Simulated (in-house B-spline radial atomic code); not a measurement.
**Ra⁸⁷⁺: isotopes**

What do the measured radii and masses of the isotopes do to the energy of Ra⁸⁷⁺?

The numbers are computed with in-house B-spline radial atomic code version 1 (Dirac-Hartree-Fock, average of configuration, Fermi nucleus, basis-set limit), except any that are marked as measured or tabulated.

## 1. What is computed

* element: radium (Z = 88)
* charge: +87
* electrons: 1
* configuration: 1s1
* Hamiltonian: Dirac-Coulomb
* nucleus: Fermi, rms radius 5.585 fm

The run's settings:

```ini
Z = 88
electrons = 1.0
configuration = 1s1
hamiltonian = dirac
method = hf
spin_polarised = False
nucleus = fermi
rms_radius = 5.585
mass_number = 208
atomic_mass = 208.001855012
speed_of_light = 137.035999084
```

This reference run was done before. Its total energy is -4379.082029 hartree (electron-nucleus part -10062.3334, recoil term 0.01154930), and its levels are (the highest eight at most):

```
orbital  occupation  energy (eV)  <r> (bohr)
  1s1/2           1    -119160.9     0.01441
```

## 2. Mass number 223

The run's settings:

```ini
Z = 88
electrons = 1.0
configuration = 1s1
hamiltonian = dirac
method = hf
spin_polarised = False
nucleus = fermi
rms_radius = 5.6973
mass_number = 223
atomic_mass = 223.018500648
speed_of_light = 137.035999084
```

From the run's result record (rounded, not every field):

```text
{
  "status": "converged",
  "scf [iteration, energy, orbital gradient]": [
    [1, -4378.9421179, 2.77e-09],
    [2, -4378.9421179, 2.92e-09]
  ],
  "energy [hartree]": {"total": -4378.9421179, "kinetic": 5682.27364973, "nuclear": -10061.2157676},
  "qed [hartree]": {"self_energy": 10.92644, "uehling": -2.697352, "wichmann_kroll": 0.1361042},
  "recoil [hartree]": 0.0107713,
  "total_with_corrections [hartree]": -4370.56615445,
  "orbitals [hartree, bohr; first row names the columns]": [
    ["name", "occ", "eps", "<r>"],
    ["1s1/2", 1.0, -4378.9421179, 0.014412]
  ],
  "sum_r [bohr^k]": {"-1": 114.3742, "1": 0.0144118, "2": 0.0002895876},
  "energy_minus_base [hartree]": 0.139910663,
  "energy_minus_base_with_corrections [hartree]": 0.141230682
}
```

It took 0.11 s on 1 thread, shared host.

energy_minus_base is the energy less that of the reference run.

## 3. Mass number 224

The run's settings:

```ini
Z = 88
electrons = 1.0
configuration = 1s1
hamiltonian = dirac
method = hf
spin_polarised = False
nucleus = fermi
rms_radius = 5.7046
mass_number = 224
atomic_mass = 224.020210361
speed_of_light = 137.035999084
```

Main fields:

```text
{
  "status": "converged",
  "scf [iteration, energy, orbital gradient]": [
    [1, -4378.93297539, 2.73e-09],
    [2, -4378.93297539, 2.78e-09]
  ],
  "energy [hartree]": {"total": -4378.93297539, "kinetic": 5682.20987475, "nuclear": -10061.1428501, "coulomb": -7.1054273576e-15},
  "qed [hartree]": {"self_energy": 10.92644, "uehling": -2.697212, "wichmann_kroll": 0.1361015},
  "recoil [hartree]": 0.01072312,
  "total_with_corrections [hartree]": -4370.55692366,
  "orbitals [hartree, bohr; first row names the columns]": [
    ["name", "occ", "eps", "<r>"],
    ["1s1/2", 1.0, -4378.9329754, 0.014412]
  ],
  "sum_r [bohr^k]": {"-1": 114.3735, "1": 0.01441184, "2": 0.0002895889},
  "energy_minus_base [hartree]": 0.149053172,
  "energy_minus_base_with_corrections [hartree]": 0.150461472
}
```

It took 0.11 s on 1 thread, shared host.

## 4. Mass number 225

The run's settings:

```ini
Z = 88
electrons = 1.0
configuration = 1s1
hamiltonian = dirac
method = hf
spin_polarised = False
nucleus = fermi
rms_radius = 5.715
mass_number = 225
atomic_mass = 225.023610502
speed_of_light = 137.035999084
```

Main fields:

```text
{
  "status": "converged",
  "scf [iteration, energy, orbital gradient]": [
    [1, -4378.91994044, 2.82e-09],
    [2, -4378.91994044, 3e-09]
  ],
  "energy [hartree]": {"total": -4378.91994043, "kinetic": 5682.11897077, "nuclear": -10061.0389112},
  "qed [hartree]": {"self_energy": 10.92644, "uehling": -2.697014, "wichmann_kroll": 0.1360977},
  "recoil [hartree]": 0.01067527,
  "total_with_corrections [hartree]": -4370.54374211,
  "orbitals [hartree, bohr; first row names the columns]": [
    ["name", "occ", "eps", "<r>"],
    ["1s1/2", 1.0, -4378.9199404, 0.014412]
  ],
  "sum_r [bohr^k]": {"-1": 114.3724, "1": 0.01441189, "2": 0.0002895907},
  "energy_minus_base [hartree]": 0.16208813,
  "energy_minus_base_with_corrections [hartree]": 0.16364302
}
```

It took 0.11 s on 1 thread, shared host.

## 5. Mass number 226

The run's settings:

```ini
Z = 88
electrons = 1.0
configuration = 1s1
hamiltonian = dirac
method = hf
spin_polarised = False
nucleus = fermi
rms_radius = 5.7211
mass_number = 226
atomic_mass = 226.025408186
speed_of_light = 137.035999084
```

Main fields:

```text
{
  "status": "converged",
  "scf [iteration, energy, orbital gradient]": [
    [1, -4378.91228946, 2.49e-09],
    [2, -4378.91228946, 2.43e-09]
  ],
  "energy [hartree]": {"total": -4378.91228946, "kinetic": 5682.06562672, "nuclear": -10060.9779162, "coulomb": 7.1054273576e-15},
  "qed [hartree]": {"self_energy": 10.92644, "uehling": -2.696898, "wichmann_kroll": 0.1360955},
  "recoil [hartree]": 0.01062793,
  "total_with_corrections [hartree]": -4370.53602442,
  "orbitals [hartree, bohr; first row names the columns]": [
    ["name", "occ", "eps", "<r>"],
    ["1s1/2", 1.0, -4378.9122895, 0.014412]
  ],
  "sum_r [bohr^k]": {"-1": 114.3718, "1": 0.01441192, "2": 0.0002895918},
  "energy_minus_base [hartree]": 0.169739104,
  "energy_minus_base_with_corrections [hartree]": 0.171360715
}
```

Wall time 0.11 s (1 thread, shared host).

## 6. Mass number 227

The run's settings:

```ini
Z = 88
electrons = 1.0
configuration = 1s1
hamiltonian = dirac
method = hf
spin_polarised = False
nucleus = fermi
rms_radius = 5.7283
mass_number = 227
atomic_mass = 227.029176205
speed_of_light = 137.035999084
```

Main fields:

```text
{
  "status": "converged",
  "scf [iteration, energy, orbital gradient]": [
    [1, -4378.9032536, 2.72e-09],
    [2, -4378.9032536, 2.99e-09]
  ],
  "energy [hartree]": {"total": -4378.9032536, "kinetic": 5682.00263913, "nuclear": -10060.9058927},
  "qed [hartree]": {"self_energy": 10.92644, "uehling": -2.696761, "wichmann_kroll": 0.1360929},
  "recoil [hartree]": 0.01058092,
  "total_with_corrections [hartree]": -4370.52690094,
  "orbitals [hartree, bohr; first row names the columns]": [
    ["name", "occ", "eps", "<r>"],
    ["1s1/2", 1.0, -4378.9032536, 0.014412]
  ],
  "sum_r [bohr^k]": {"-1": 114.371, "1": 0.01441196, "2": 0.0002895931},
  "energy_minus_base [hartree]": 0.178774962,
  "energy_minus_base_with_corrections [hartree]": 0.180484192
}
```

It took 0.11 s on 1 thread, shared host.

## 7. Mass number 228

The run's settings:

```ini
Z = 88
electrons = 1.0
configuration = 1s1
hamiltonian = dirac
method = hf
spin_polarised = False
nucleus = fermi
rms_radius = 5.737
mass_number = 228
atomic_mass = 228.031068574
speed_of_light = 137.035999084
```

Main fields:

```text
{
  "status": "converged",
  "scf [iteration, energy, orbital gradient]": [
    [1, -4378.89232777, 3.05e-09],
    [2, -4378.89232777, 2.93e-09]
  ],
  "energy [hartree]": {"total": -4378.89232777, "kinetic": 5681.92649433, "nuclear": -10060.8188221, "coulomb": 1.42108547152e-14},
  "qed [hartree]": {"self_energy": 10.92644, "uehling": -2.696595, "wichmann_kroll": 0.1360897},
  "recoil [hartree]": 0.01053441,
  "total_with_corrections [hartree]": -4370.51585893,
  "orbitals [hartree, bohr; first row names the columns]": [
    ["name", "occ", "eps", "<r>"],
    ["1s1/2", 1.0, -4378.8923278, 0.014412]
  ],
  "sum_r [bohr^k]": {"-1": 114.3701, "1": 0.014412, "2": 0.0002895946},
  "energy_minus_base [hartree]": 0.189700797,
  "energy_minus_base_with_corrections [hartree]": 0.191526205
}
```

It took 0.11 s on 1 thread, shared host.

## 8. Mass number 229

The run's settings:

```ini
Z = 88
electrons = 1.0
configuration = 1s1
hamiltonian = dirac
method = hf
spin_polarised = False
nucleus = fermi
rms_radius = 5.7455
mass_number = 229
atomic_mass = 229.034956703
speed_of_light = 137.035999084
```

Main fields:

```text
{
  "status": "converged",
  "scf [iteration, energy, orbital gradient]": [
    [1, -4378.88164517, 3.23e-09],
    [2, -4378.88164517, 3.35e-09]
  ],
  "energy [hartree]": {"total": -4378.88164517, "kinetic": 5681.85206326, "nuclear": -10060.7337084},
  "qed [hartree]": {"self_energy": 10.92644, "uehling": -2.696433, "wichmann_kroll": 0.1360866},
  "recoil [hartree]": 0.01048821,
  "total_with_corrections [hartree]": -4370.50506357,
  "orbitals [hartree, bohr; first row names the columns]": [
    ["name", "occ", "eps", "<r>"],
    ["1s1/2", 1.0, -4378.8816452, 0.014412]
  ],
  "sum_r [bohr^k]": {"-1": 114.3693, "1": 0.01441205, "2": 0.0002895961},
  "energy_minus_base [hartree]": 0.200383391,
  "energy_minus_base_with_corrections [hartree]": 0.202321567
}
```

Run time: 0.11 s. Hardware: 1 thread, shared host.

## 9. Mass number 230

The run's settings:

```ini
Z = 88
electrons = 1.0
configuration = 1s1
hamiltonian = dirac
method = hf
spin_polarised = False
nucleus = fermi
rms_radius = 5.7551
mass_number = 230
atomic_mass = 230.037054776
speed_of_light = 137.035999084
```

Main fields:

```text
{
  "status": "converged",
  "scf [iteration, energy, orbital gradient]": [
    [1, -4378.86957071, 2.89e-09],
    [2, -4378.86957071, 3.05e-09]
  ],
  "energy [hartree]": {"total": -4378.86957071, "kinetic": 5681.76795633, "nuclear": -10060.637527},
  "qed [hartree]": {"self_energy": 10.92644, "uehling": -2.69625, "wichmann_kroll": 0.1360831},
  "recoil [hartree]": 0.01044249,
  "total_with_corrections [hartree]": -4370.49285527,
  "orbitals [hartree, bohr; first row names the columns]": [
    ["name", "occ", "eps", "<r>"],
    ["1s1/2", 1.0, -4378.8695707, 0.014412]
  ],
  "sum_r [bohr^k]": {"-1": 114.3683, "1": 0.0144121, "2": 0.0002895978},
  "energy_minus_base [hartree]": 0.212457851,
  "energy_minus_base_with_corrections [hartree]": 0.214529865
}
```

Run time: 0.11 s. Hardware: 1 thread, shared host.

## 10. Mass number 232

The run's settings:

```ini
Z = 88
electrons = 1.0
configuration = 1s1
hamiltonian = dirac
method = hf
spin_polarised = False
nucleus = fermi
rms_radius = 5.7714
mass_number = 232
atomic_mass = 232.043475267
speed_of_light = 137.035999084
```

Main fields:

```text
{
  "status": "converged",
  "scf [iteration, energy, orbital gradient]": [
    [1, -4378.84904644, 2.68e-09],
    [2, -4378.84904644, 2.73e-09]
  ],
  "energy [hartree]": {"total": -4378.84904644, "kinetic": 5681.62504404, "nuclear": -10060.4740905},
  "qed [hartree]": {"self_energy": 10.92644, "uehling": -2.695939, "wichmann_kroll": 0.1360771},
  "recoil [hartree]": 0.01035215,
  "total_with_corrections [hartree]": -4370.47211643,
  "orbitals [hartree, bohr; first row names the columns]": [
    ["name", "occ", "eps", "<r>"],
    ["1s1/2", 1.0, -4378.8490464, 0.014412]
  ],
  "sum_r [bohr^k]": {"-1": 114.3666, "1": 0.01441218, "2": 0.0002896006},
  "energy_minus_base [hartree]": 0.232982123,
  "energy_minus_base_with_corrections [hartree]": 0.235268708
}
```

It took 0.11 s on 1 thread, shared host.

## 11. The shifts

All values are changes from the reference run; energy changes under 1e-04 eV count as noise.

| change | rms radius (fm) | δ<r²> (fm²) | Δ total energy (eV) | Δ recoil term, not in the total or the levels (eV) | Δ 1s1/2 level (eV) |
| --- | --- | --- | --- | --- | --- |
| mass number 223 | 5.6973 | +1.267 | +3.807 | -0.02117 | +3.807 |
| mass number 224 | 5.7046 | +1.350 | +4.056 | -0.02248 | +4.056 |
| mass number 225 | 5.7150 | +1.469 | +4.411 | -0.02378 | +4.411 |
| mass number 226 | 5.7211 | +1.539 | +4.619 | -0.02507 | +4.619 |
| mass number 227 | 5.7283 | +1.621 | +4.865 | -0.02635 | +4.865 |
| mass number 228 | 5.7370 | +1.721 | +5.162 | -0.02762 | +5.162 |
| mass number 229 | 5.7455 | +1.819 | +5.453 | -0.02887 | +5.453 |
| mass number 230 | 5.7551 | +1.929 | +5.781 | -0.03012 | +5.781 |
| mass number 232 | 5.7714 | +2.117 | +6.34 | -0.03258 | +6.34 |

The total energy moves by 2995 meV for each fm² of δ<r²> (from mass number 232): a larger nucleus binds the s electrons less. For that pair the recoil (mass) term changes by 0.033 eV against 6.3 eV from size, so size rules the shift. The recoil term is approximate.
